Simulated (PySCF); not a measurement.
# CH8GeN2: core binding energies at several levels of theory

Aim: compute the core binding energies of CH8GeN2 (`N[CH2][GeH2][NH2]`) at several levels, and see how far they spread and what each costs.

Computed with PySCF 2.14.0, with density-fitted response routines of our own, on a single molecule in the gas phase. Atoms count from 0, in the outputs and in this text.

### 1 The molecule as given

12 atoms, charge 0, multiplicity 1; geometry from: GFN2-xTB. The atoms were then displaced at random by about 0.01 Å, so the start is not that level's minimum.

Bonds of the start (Å): N0–C1 1.47, C1–Ge2 1.98, Ge2–N3 1.87, N0–H4 1.03, N0–H5 0.99, C1–H6 1.10, C1–H7 1.08, Ge2–H8 1.49, Ge2–H9 1.50, N3–H10 1.03, N3–H11 0.98.

### 2 Optimising the geometry at PBE0-D3(BJ)/def2-SVP

The job: settings as JSON, then the geometry in Å.

```
{"job": {"xc": "PBE0", "basis": "def2-SVP", "d3": "d3bj", "grid": 1, "shake": 0.01, "kind": "geom"}, "charge": 0, "multiplicity": 1}
N     -1.347400    -0.739890     0.858330
C     -1.108420     0.492400     0.084780
Ge     0.510910     0.197070    -1.007060
N      1.929980    -0.063800     0.175830
H     -2.263640    -0.653740     1.323100
H     -0.656950    -0.814960     1.564910
H     -0.985390     1.393370     0.712450
H     -1.935060     0.674500    -0.583350
H      0.330860    -0.948170    -1.938590
H      0.948660     1.404720    -1.783690
H      1.786310    -0.868830     0.798190
H      2.829830    -0.100940    -0.213930
```

The run is started by

```console
> OMP_NUM_THREADS=1 python probes_run.py task.json out
```

This one command runs all jobs of the session in turn.

The program printed:

```text
step   0  E = -2228.60603461  max force = 0.044935
step   1  E = -2228.61210839  max force = 0.007643
step   2  E = -2228.61266967  max force = 0.001891
step   3  E = -2228.61287944  max force = 0.002205
step   4  E = -2228.61324450  max force = 0.004746
step   5  E = -2228.61359735  max force = 0.004278
step   6  E = -2228.61377384  max force = 0.002229
step   7  E = -2228.61389525  max force = 0.001046
step   8  E = -2228.61394274  max force = 0.001214
step   9  E = -2228.61398447  max force = 0.000602
step  10  E = -2228.61399634  max force = 0.000480
step  11  E = -2228.61400306  max force = 0.000366
optimisation converged
```

Run time: 61 s. Hardware: 1 thread of Arm Neoverse V1, shared host; peak memory 0.47 GiB.

The steps of the relaxation:

| step | energy from step 0 (eV) | largest force component (eV/Å) |
| --- | --- | --- |
| 0 | 0.0000 | 2.3107 |
| 1 | -0.1653 | 0.3930 |
| 2 | -0.1805 | 0.0972 |
| 3 | -0.1863 | 0.1134 |
| 4 | -0.1962 | 0.2440 |
| 5 | -0.2058 | 0.2200 |
| 6 | -0.2106 | 0.1146 |
| 7 | -0.2139 | 0.0538 |
| 8 | -0.2152 | 0.0624 |
| 9 | -0.2163 | 0.0310 |
| 10 | -0.2166 | 0.0247 |
| 11 | -0.2168 | 0.0188 |

Close pairs (by a distance rule), those that changed most:

| bond | before (Å) | after (Å) | change (Å) |
| --- | --- | --- | --- |
| Ge2–H8 | 1.487 | 1.548 | +0.061 |
| Ge2–H9 | 1.501 | 1.543 | +0.042 |
| N3–H11 | 0.981 | 1.016 | +0.035 |
| N0–H5 | 0.991 | 1.019 | +0.028 |
| C1–H7 | 1.078 | 1.102 | +0.024 |
| N0–C1 | 1.474 | 1.451 | -0.023 |
| Ge2–N3 | 1.866 | 1.850 | -0.016 |
| C1–Ge2 | 1.975 | 1.962 | -0.013 |

The final coordinates are the input of the step that follows.

| at the end point | value |
| --- | --- |
| point group (found at 0.08 Å tolerance) | C1 |
| rotational constants (GHz, main isotopes) | 7.202, 3.499, 2.552 |
| dipole moment (D) | 0.57 |

### 3 X-ray photoelectron lines: SCAN, X2C

The job: settings as JSON, then the geometry in Å.

```
{"job": {"kind": "xps"}, "charge": 0, "multiplicity": 1}
N     -1.221666    -0.558945     0.976419
C     -1.144209     0.492102    -0.021512
Ge     0.544378     0.222945    -0.983757
N      1.722196    -0.362376     0.316693
H     -2.080638    -0.494033     1.518933
H     -0.446810    -0.459447     1.630612
H     -1.187027     1.531100     0.367437
H     -1.970022     0.388159    -0.744122
H      0.360742    -0.793193    -2.136695
H      1.130187     1.535406    -1.545603
H      1.638078    -1.359119     0.504631
H      2.697492    -0.169532     0.105318
```

Method: delta-SCF UKS SCAN, pcX-2 on the ionised atom, pcseg-1 elsewhere, spin-free X2C.

The program printed:

```text
ground state, core basis on atom 0 (N), 140 functions
  cycle   1  E = -2246.29015555  |g| = 5.97e-01
  cycle   2  E = -2246.13509230  |g| = 9.94e-01
  cycle   3  E = -2246.36976657  |g| = 8.29e-02
  cycle   4  E = -2246.37151706  |g| = 3.83e-02
  cycle   5  E = -2246.37185453  |g| = 1.30e-02
  cycle   6  E = -2246.37189377  |g| = 2.82e-03
  cycle   7  E = -2246.37189572  |g| = 1.81e-03
  cycle   8  E = -2246.37189488  |g| = 2.98e-04
  E(ground) = -2246.51064261 Eh
hole in N 1s of atom 0
  cycle   1  E = -2230.80425117  |g| = 1.85e+00
  cycle   2  E = -2229.84358604  |g| = 2.21e+00
  cycle   3  E = -2231.38912721  |g| = 4.99e-01
  cycle   4  E = -2231.42190728  |g| = 3.85e-01
  cycle   5  E = -2231.49124955  |g| = 8.30e-02
  cycle   6  E = -2231.49444740  |g| = 1.26e-02
  cycle   7  E = -2231.49452995  |g| = 5.04e-03
  cycle   8  E = -2231.49454402  |g| = 2.42e-03
  cycle   9  E = -2231.49454697  |g| = 8.77e-04
  cycle  10  E = -2231.49454960  |g| = 3.46e-04
  E(ion) = -2231.63269601 Eh   <S^2> = 0.7654   hole on atom = 1.000   binding energy = 404.850 eV
ground state, core basis on atom 1 (C), 140 functions
  cycle   1  E = -2246.36052320  |g| = 6.01e-02
  cycle   2  E = -2246.36040317  |g| = 3.31e-02
  cycle   3  E = -2246.36048062  |g| = 2.73e-02
  cycle   4  E = -2246.36064208  |g| = 1.60e-03
  cycle   5  E = -2246.36064684  |g| = 4.32e-04
  E(ground) = -2246.50062991 Eh
hole in C 1s of atom 1
  cycle   1  E = -2235.09921872  |g| = 1.51e+00
  cycle   2  E = -2234.18000244  |g| = 1.98e+00
  cycle   3  E = -2235.61332109  |g| = 3.76e-01
  cycle   4  E = -2235.64764175  |g| = 2.38e-01
  cycle   5  E = -2235.67237917  |g| = 7.09e-02
  cycle   6  E = -2235.67454785  |g| = 1.79e-02
  cycle   7  E = -2235.67467346  |g| = 9.16e-03
  cycle   8  E = -2235.67471903  |g| = 2.51e-03
  cycle   9  E = -2235.67472346  |g| = 1.31e-03
  cycle  10  E = -2235.67472674  |g| = 4.93e-04
  E(ion) = -2235.81380756 Eh   <S^2> = 0.7726   hole on atom = 1.000   binding energy = 290.803 eV
ground state, core basis on atom 3 (N), 140 functions
  cycle   1  E = -2246.37325368  |g| = 7.36e-02
  cycle   2  E = -2246.37324591  |g| = 2.04e-02
  cycle   3  E = -2246.37313799  |g| = 2.99e-02
  cycle   4  E = -2246.37333215  |g| = 2.94e-03
  cycle   5  E = -2246.37333394  |g| = 5.23e-04
  cycle   6  E = -2246.37333579  |g| = 9.73e-05
  E(ground) = -2246.51174870 Eh
hole in N 1s of atom 3
  cycle   1  E = -2230.80832816  |g| = 1.86e+00
  cycle   2  E = -2228.70906372  |g| = 2.44e+00
  cycle   3  E = -2231.19427837  |g| = 8.15e-01
  cycle   4  E = -2231.46368862  |g| = 3.40e-01
  cycle   5  E = -2231.51059894  |g| = 1.05e-01
  cycle   6  E = -2231.51521831  |g| = 1.57e-02
  cycle   7  E = -2231.51531808  |g| = 8.71e-03
  cycle   8  E = -2231.51535738  |g| = 2.56e-03
  cycle   9  E = -2231.51536008  |g| = 7.45e-04
  cycle  10  E = -2231.51535831  |g| = 2.99e-04
  E(ion) = -2231.65349657 Eh   <S^2> = 0.7657   hole on atom = 1.000   binding energy = 404.314 eV
```

Wall time 20 s (1 thread of Arm Neoverse V1, shared host); peak memory 0.49 GiB.

The holes in one table. −ε is the ground-state orbital energy:

| hole | stands for | environment | ΔSCF (eV) | −ε (eV) | ⟨S²⟩ |
| --- | --- | --- | --- | --- | --- |
| N1s on N0 | N0 | amine nitrogen | 404.85 | 385.5 | 0.765 |
| C1s on C1 | C1 | sp3 CH2 bonded to Ge and N | 290.80 | 274.1 | 0.773 |
| N1s on N3 | N3 | nitrogen bonded to Ge, 2 H | 404.31 | 385.4 | 0.766 |

### 4 X-ray photoelectron lines: B3LYP, X2C

The job, as its differences from that of step 3:

```diff
@@ -1,2 +1,2 @@
-{"job": {"kind": "xps"}, "charge": 0, "multiplicity": 1}
+{"job": {"kind": "xps", "xc": "B3LYP"}, "charge": 0, "multiplicity": 1}
 N     -1.221666    -0.558945     0.976419
```

Level: delta-SCF UKS B3LYP, pcX-2 on the ionised atom, pcseg-1 elsewhere, spin-free X2C.

The program printed:

```text
ground state, core basis on atom 0 (N), 140 functions
  cycle   1  E = -2246.47218775  |g| = 5.35e-01
  cycle   2  E = -2246.38355658  |g| = 8.22e-01
  cycle   3  E = -2246.53612900  |g| = 5.48e-02
  cycle   4  E = -2246.53672545  |g| = 2.69e-02
  cycle   5  E = -2246.53688174  |g| = 7.90e-03
  cycle   6  E = -2246.53689520  |g| = 1.31e-03
  cycle   7  E = -2246.53689488  |g| = 4.47e-04
  E(ground) = -2246.54050412 Eh
hole in N 1s of atom 0
  cycle   1  E = -2230.97720467  |g| = 1.86e+00
  cycle   2  E = -2230.42132433  |g| = 2.03e+00
  cycle   3  E = -2231.62091611  |g| = 3.30e-01
  cycle   4  E = -2231.64711443  |g| = 1.69e-01
  cycle   5  E = -2231.65907962  |g| = 4.70e-02
  cycle   6  E = -2231.66004375  |g| = 4.18e-03
  cycle   7  E = -2231.66005702  |g| = 1.31e-03
  cycle   8  E = -2231.66005863  |g| = 4.68e-04
  E(ion) = -2231.66355099 Eh   <S^2> = 0.7588   hole on atom = 1.000   binding energy = 404.823 eV
ground state, core basis on atom 1 (C), 140 functions
  cycle   1  E = -2246.52550442  |g| = 4.40e-02
  cycle   2  E = -2246.52543320  |g| = 2.52e-02
  cycle   3  E = -2246.52551553  |g| = 1.74e-02
  cycle   4  E = -2246.52558957  |g| = 1.06e-03
  cycle   5  E = -2246.52558897  |g| = 3.60e-04
  E(ground) = -2246.52940674 Eh
hole in C 1s of atom 1
  cycle   1  E = -2235.26864207  |g| = 1.52e+00
  cycle   2  E = -2234.58430250  |g| = 1.87e+00
  cycle   3  E = -2235.80144547  |g| = 2.94e-01
  cycle   4  E = -2235.82852287  |g| = 1.43e-01
  cycle   5  E = -2235.83674574  |g| = 3.95e-02
  cycle   6  E = -2235.83741684  |g| = 1.03e-02
  cycle   7  E = -2235.83746180  |g| = 3.05e-03
  cycle   8  E = -2235.83746874  |g| = 9.06e-04
  cycle   9  E = -2235.83746925  |g| = 3.45e-04
  E(ion) = -2235.84112618 Eh   <S^2> = 0.7613   hole on atom = 1.000   binding energy = 290.843 eV
ground state, core basis on atom 3 (N), 140 functions
  cycle   1  E = -2246.53801669  |g| = 5.46e-02
  cycle   2  E = -2246.53793891  |g| = 2.80e-02
  cycle   3  E = -2246.53797503  |g| = 2.50e-02
  cycle   4  E = -2246.53810977  |g| = 2.91e-03
  cycle   5  E = -2246.53811438  |g| = 5.82e-04
  cycle   6  E = -2246.53811299  |g| = 6.63e-05
  E(ground) = -2246.54184240 Eh
hole in N 1s of atom 3
  cycle   1  E = -2230.98384227  |g| = 1.87e+00
  cycle   2  E = -2230.40554872  |g| = 2.05e+00
  cycle   3  E = -2231.64456677  |g| = 3.20e-01
  cycle   4  E = -2231.67301706  |g| = 1.41e-01
  cycle   5  E = -2231.68168662  |g| = 3.74e-02
  cycle   6  E = -2231.68230773  |g| = 4.74e-03
  cycle   7  E = -2231.68231811  |g| = 2.56e-03
  cycle   8  E = -2231.68232273  |g| = 9.96e-04
  cycle   9  E = -2231.68232231  |g| = 2.93e-04
  E(ion) = -2231.68616831 Eh   <S^2> = 0.7591   hole on atom = 1.000   binding energy = 404.243 eV
```

It took 23 s on 1 thread of Arm Neoverse V1, shared host; peak memory 0.55 GiB.

The holes in one table. −ε is the ground-state orbital energy:

| hole | stands for | environment | ΔSCF (eV) | −ε (eV) | ⟨S²⟩ |
| --- | --- | --- | --- | --- | --- |
| N1s on N0 | N0 | amine nitrogen | 404.82 | 389.3 | 0.759 |
| C1s on C1 | C1 | sp3 CH2 bonded to Ge and N | 290.84 | 277.4 | 0.761 |
| N1s on N3 | N3 | nitrogen bonded to Ge, 2 H | 404.24 | 389.1 | 0.759 |

### 5 X-ray photoelectron lines: PBE0, X2C

The job, as its differences from that of step 4:

```diff
@@ -1,2 +1,2 @@
-{"job": {"kind": "xps", "xc": "B3LYP"}, "charge": 0, "multiplicity": 1}
+{"job": {"kind": "xps", "xc": "PBE0"}, "charge": 0, "multiplicity": 1}
 N     -1.221666    -0.558945     0.976419
```

With the program's defaults for keys left out, this is: delta-SCF UKS PBE0, pcX-2 on the ionised atom, pcseg-1 elsewhere, spin-free X2C.

The program printed:

```text
ground state, core basis on atom 0 (N), 140 functions
  cycle   1  E = -2245.98750256  |g| = 4.66e-01
  cycle   2  E = -2245.94311344  |g| = 6.46e-01
  cycle   3  E = -2246.03659938  |g| = 4.56e-02
  cycle   4  E = -2246.03700755  |g| = 1.97e-02
  cycle   5  E = -2246.03708813  |g| = 6.68e-03
  cycle   6  E = -2246.03710079  |g| = 8.69e-04
  cycle   7  E = -2246.03709841  |g| = 3.77e-04
  E(ground) = -2246.04002991 Eh
hole in N 1s of atom 0
  cycle   1  E = -2230.49436264  |g| = 1.86e+00
  cycle   2  E = -2230.11954253  |g| = 1.89e+00
  cycle   3  E = -2231.14839523  |g| = 2.93e-01
  cycle   4  E = -2231.17404051  |g| = 9.58e-02
  cycle   5  E = -2231.17745395  |g| = 3.92e-02
  cycle   6  E = -2231.17812693  |g| = 3.79e-03
  cycle   7  E = -2231.17813853  |g| = 1.42e-03
  cycle   8  E = -2231.17814019  |g| = 7.38e-04
  cycle   9  E = -2231.17814140  |g| = 3.01e-04
  E(ion) = -2231.18095552 Eh   <S^2> = 0.7609   hole on atom = 1.000   binding energy = 404.336 eV
ground state, core basis on atom 1 (C), 140 functions
  cycle   1  E = -2246.02627989  |g| = 5.87e-02
  cycle   2  E = -2246.02626537  |g| = 1.81e-02
  cycle   3  E = -2246.02626503  |g| = 1.80e-02
  cycle   4  E = -2246.02634275  |g| = 8.22e-04
  cycle   5  E = -2246.02634431  |g| = 2.50e-04
  E(ground) = -2246.02944643 Eh
hole in C 1s of atom 1
  cycle   1  E = -2234.78971058  |g| = 1.52e+00
  cycle   2  E = -2234.27158510  |g| = 1.74e+00
  cycle   3  E = -2235.32461328  |g| = 2.80e-01
  cycle   4  E = -2235.35161325  |g| = 1.15e-01
  cycle   5  E = -2235.35692875  |g| = 3.27e-02
  cycle   6  E = -2235.35739806  |g| = 7.87e-03
  cycle   7  E = -2235.35742852  |g| = 3.04e-03
  cycle   8  E = -2235.35743587  |g| = 9.95e-04
  cycle   9  E = -2235.35743637  |g| = 3.23e-04
  E(ion) = -2235.36039410 Eh   <S^2> = 0.7650   hole on atom = 1.000   binding energy = 290.320 eV
ground state, core basis on atom 3 (N), 140 functions
  cycle   1  E = -2246.03812889  |g| = 7.49e-02
  cycle   2  E = -2246.03805409  |g| = 3.11e-02
  cycle   3  E = -2246.03809106  |g| = 2.88e-02
  cycle   4  E = -2246.03828330  |g| = 3.00e-03
  cycle   5  E = -2246.03828534  |g| = 5.08e-04
  cycle   6  E = -2246.03828476  |g| = 5.75e-05
  E(ground) = -2246.04133775 Eh
hole in N 1s of atom 3
  cycle   1  E = -2230.49979795  |g| = 1.87e+00
  cycle   2  E = -2230.13398131  |g| = 1.89e+00
  cycle   3  E = -2231.17444940  |g| = 2.73e-01
  cycle   4  E = -2231.19828993  |g| = 6.28e-02
  cycle   5  E = -2231.19985167  |g| = 2.56e-02
  cycle   6  E = -2231.20017797  |g| = 3.71e-03
  cycle   7  E = -2231.20018693  |g| = 1.55e-03
  cycle   8  E = -2231.20018798  |g| = 8.92e-04
  cycle   9  E = -2231.20018982  |g| = 2.84e-04
  E(ion) = -2231.20332567 Eh   <S^2> = 0.7612   hole on atom = 1.000   binding energy = 403.763 eV
```

It took 24 s on 1 thread of Arm Neoverse V1, shared host; peak memory 0.55 GiB.

The holes in one table. −ε is the ground-state orbital energy:

| hole | stands for | environment | ΔSCF (eV) | −ε (eV) | ⟨S²⟩ |
| --- | --- | --- | --- | --- | --- |
| N1s on N0 | N0 | amine nitrogen | 404.34 | 391.1 | 0.761 |
| C1s on C1 | C1 | sp3 CH2 bonded to Ge and N | 290.32 | 278.8 | 0.765 |
| N1s on N3 | N3 | nitrogen bonded to Ge, 2 H | 403.76 | 390.9 | 0.761 |

### 6 Core-electron binding energies: PBE, X2C

The job, as its differences from that of step 5:

```diff
@@ -1,2 +1,2 @@
-{"job": {"kind": "xps", "xc": "PBE0"}, "charge": 0, "multiplicity": 1}
+{"job": {"kind": "xps", "xc": "PBE"}, "charge": 0, "multiplicity": 1}
 N     -1.221666    -0.558945     0.976419
```

With the program's defaults for keys left out, this is: delta-SCF UKS PBE, pcX-2 on the ionised atom, pcseg-1 elsewhere, spin-free X2C.

The program printed:

```text
ground state, core basis on atom 0 (N), 140 functions
  cycle   1  E = -2245.88588249  |g| = 6.24e-01
  cycle   2  E = -2245.61566722  |g| = 1.23e+00
  cycle   3  E = -2245.97416049  |g| = 9.63e-02
  cycle   4  E = -2245.97624523  |g| = 5.49e-02
  cycle   5  E = -2245.97692698  |g| = 1.50e-02
  cycle   6  E = -2245.97698656  |g| = 2.95e-03
  cycle   7  E = -2245.97698688  |g| = 1.01e-03
  cycle   8  E = -2245.97698904  |g| = 2.69e-04
  E(ground) = -2245.98101966 Eh
hole in N 1s of atom 0
  cycle   1  E = -2230.44557584  |g| = 1.87e+00
  cycle   2  E = -2228.24016139  |g| = 2.70e+00
  cycle   3  E = -2230.85000879  |g| = 7.65e-01
  cycle   4  E = -2230.96405528  |g| = 5.96e-01
  cycle   5  E = -2231.12068292  |g| = 1.42e-01
  cycle   6  E = -2231.13005762  |g| = 2.63e-02
  cycle   7  E = -2231.13039281  |g| = 9.82e-03
  cycle   8  E = -2231.13043939  |g| = 3.35e-03
  cycle   9  E = -2231.13044095  |g| = 6.85e-04
  cycle  10  E = -2231.13044319  |g| = 2.06e-04
  E(ion) = -2231.13432604 Eh   <S^2> = 0.7588   hole on atom = 1.000   binding energy = 403.999 eV
ground state, core basis on atom 1 (C), 140 functions
  cycle   1  E = -2245.96536476  |g| = 7.35e-02
  cycle   2  E = -2245.96516281  |g| = 3.49e-02
  cycle   3  E = -2245.96504688  |g| = 4.08e-02
  cycle   4  E = -2245.96547053  |g| = 2.12e-03
  cycle   5  E = -2245.96547324  |g| = 8.44e-04
  cycle   6  E = -2245.96547027  |g| = 1.68e-04
  E(ground) = -2245.96973347 Eh
hole in C 1s of atom 1
  cycle   1  E = -2234.74190016  |g| = 1.53e+00
  cycle   2  E = -2232.54513860  |g| = 2.52e+00
  cycle   3  E = -2235.10920085  |g| = 6.50e-01
  cycle   4  E = -2235.18796332  |g| = 5.16e-01
  cycle   5  E = -2235.30410927  |g| = 1.16e-01
  cycle   6  E = -2235.31026937  |g| = 3.50e-02
  cycle   7  E = -2235.31077012  |g| = 1.11e-02
  cycle   8  E = -2235.31082066  |g| = 1.69e-03
  cycle   9  E = -2235.31082212  |g| = 5.13e-04
  cycle  10  E = -2235.31082290  |g| = 2.43e-04
  E(ion) = -2235.31490093 Eh   <S^2> = 0.7621   hole on atom = 1.000   binding energy = 289.933 eV
ground state, core basis on atom 3 (N), 140 functions
  cycle   1  E = -2245.97760340  |g| = 9.19e-02
  cycle   2  E = -2245.97731585  |g| = 4.31e-02
  cycle   3  E = -2245.97700076  |g| = 5.68e-02
  cycle   4  E = -2245.97773598  |g| = 6.51e-03
  cycle   5  E = -2245.97774558  |g| = 1.43e-03
  cycle   6  E = -2245.97774657  |g| = 1.57e-04
  E(ground) = -2245.98192199 Eh
hole in N 1s of atom 3
  cycle   1  E = -2230.45002378  |g| = 1.88e+00
  cycle   2  E = -2227.82217734  |g| = 2.67e+00
  cycle   3  E = -2230.75472115  |g| = 9.07e-01
  cycle   4  E = -2231.07844930  |g| = 4.07e-01
  cycle   5  E = -2231.14323228  |g| = 1.37e-01
  cycle   6  E = -2231.15120352  |g| = 2.05e-02
  cycle   7  E = -2231.15137653  |g| = 9.34e-03
  cycle   8  E = -2231.15141698  |g| = 2.57e-03
  cycle   9  E = -2231.15142174  |g| = 4.81e-04
  E(ion) = -2231.15571907 Eh   <S^2> = 0.7590   hole on atom = 1.000   binding energy = 403.442 eV
```

Run time: 13 s. Hardware: 1 thread of Arm Neoverse V1, shared host; peak memory 0.45 GiB.

The holes in one table. −ε is the ground-state orbital energy:

| hole | stands for | environment | ΔSCF (eV) | −ε (eV) | ⟨S²⟩ |
| --- | --- | --- | --- | --- | --- |
| N1s on N0 | N0 | amine nitrogen | 404.00 | 380.2 | 0.759 |
| C1s on C1 | C1 | sp3 CH2 bonded to Ge and N | 289.93 | 269.5 | 0.762 |
| N1s on N3 | N3 | nitrogen bonded to Ge, 2 H | 403.44 | 380.1 | 0.759 |

### 7 Core-electron binding energies: HF, X2C

The job, as its differences from that of step 6:

```diff
@@ -1,2 +1,2 @@
-{"job": {"kind": "xps", "xc": "PBE"}, "charge": 0, "multiplicity": 1}
+{"job": {"kind": "xps", "xc": "HF"}, "charge": 0, "multiplicity": 1}
 N     -1.221666    -0.558945     0.976419
```

Method: delta-SCF UKS HF, pcX-2 on the ionised atom, pcseg-1 elsewhere, spin-free X2C.

The program printed:

```text
ground state, core basis on atom 0 (N), 140 functions
  cycle   1  E = -2243.75120283  |g| = 3.72e-01
  cycle   2  E = -2243.79227857  |g| = 1.23e-01
  cycle   3  E = -2243.79610771  |g| = 5.00e-02
  cycle   4  E = -2243.79680761  |g| = 8.71e-03
  cycle   5  E = -2243.79683772  |g| = 2.37e-03
  cycle   6  E = -2243.79684065  |g| = 9.33e-04
  cycle   7  E = -2243.79684125  |g| = 2.94e-04
  E(ground) = -2243.79684125 Eh
hole in N 1s of atom 0
  cycle   1  E = -2228.24733533  |g| = 1.84e+00
  cycle   2  E = -2228.66505293  |g| = 9.96e-01
  cycle   3  E = -2228.92599539  |g| = 1.11e-01
  cycle   4  E = -2228.93027022  |g| = 2.20e-02
  cycle   5  E = -2228.93080279  |g| = 1.28e-02
  cycle   6  E = -2228.93105611  |g| = 5.94e-03
  cycle   7  E = -2228.93111863  |g| = 1.84e-03
  cycle   8  E = -2228.93112443  |g| = 5.70e-04
  cycle   9  E = -2228.93112479  |g| = 2.57e-04
  E(ion) = -2228.93112479 Eh   <S^2> = 0.7781   hole on atom = 1.000   binding energy = 404.517 eV
ground state, core basis on atom 1 (C), 140 functions
  cycle   1  E = -2243.78813318  |g| = 2.97e-02
  cycle   2  E = -2243.78826266  |g| = 5.97e-03
  cycle   3  E = -2243.78827182  |g| = 2.64e-03
  cycle   4  E = -2243.78827369  |g| = 4.89e-04
  E(ground) = -2243.78827369 Eh
hole in C 1s of atom 1
  cycle   1  E = -2232.54057559  |g| = 1.50e+00
  cycle   2  E = -2232.87111220  |g| = 8.37e-01
  cycle   3  E = -2233.10221927  |g| = 1.14e-01
  cycle   4  E = -2233.10790444  |g| = 2.60e-02
  cycle   5  E = -2233.10854299  |g| = 1.65e-02
  cycle   6  E = -2233.10900832  |g| = 9.50e-03
  cycle   7  E = -2233.10925852  |g| = 3.21e-03
  cycle   8  E = -2233.10928238  |g| = 1.23e-03
  cycle   9  E = -2233.10928443  |g| = 4.56e-04
  E(ion) = -2233.10928443 Eh   <S^2> = 0.7930   hole on atom = 1.000   binding energy = 290.590 eV
ground state, core basis on atom 3 (N), 140 functions
  cycle   1  E = -2243.79921742  |g| = 3.64e-02
  cycle   2  E = -2243.79941627  |g| = 9.05e-03
  cycle   3  E = -2243.79943609  |g| = 3.83e-03
  cycle   4  E = -2243.79944027  |g| = 7.23e-04
  cycle   5  E = -2243.79944056  |g| = 2.88e-04
  E(ground) = -2243.79944056 Eh
hole in N 1s of atom 3
  cycle   1  E = -2228.25747063  |g| = 1.84e+00
  cycle   2  E = -2228.67017213  |g| = 1.03e+00
  cycle   3  E = -2228.95114696  |g| = 1.07e-01
  cycle   4  E = -2228.95520260  |g| = 2.15e-02
  cycle   5  E = -2228.95576646  |g| = 1.16e-02
  cycle   6  E = -2228.95598831  |g| = 4.83e-03
  cycle   7  E = -2228.95602499  |g| = 1.78e-03
  cycle   8  E = -2228.95603000  |g| = 4.74e-04
  E(ion) = -2228.95603000 Eh   <S^2> = 0.7780   hole on atom = 1.000   binding energy = 403.910 eV
```

Run time: 13 s. Hardware: 1 thread of Arm Neoverse V1, shared host; peak memory 0.48 GiB.

The holes in one table. −ε is the ground-state orbital energy:

| hole | stands for | environment | ΔSCF (eV) | −ε (eV) | ⟨S²⟩ |
| --- | --- | --- | --- | --- | --- |
| N1s on N0 | N0 | amine nitrogen | 404.52 | 423.1 | 0.778 |
| C1s on C1 | C1 | sp3 CH2 bonded to Ge and N | 290.59 | 306.1 | 0.793 |
| N1s on N3 | N3 | nitrogen bonded to Ge, 2 H | 403.91 | 422.9 | 0.778 |

(Continued in part 2 of 2.)
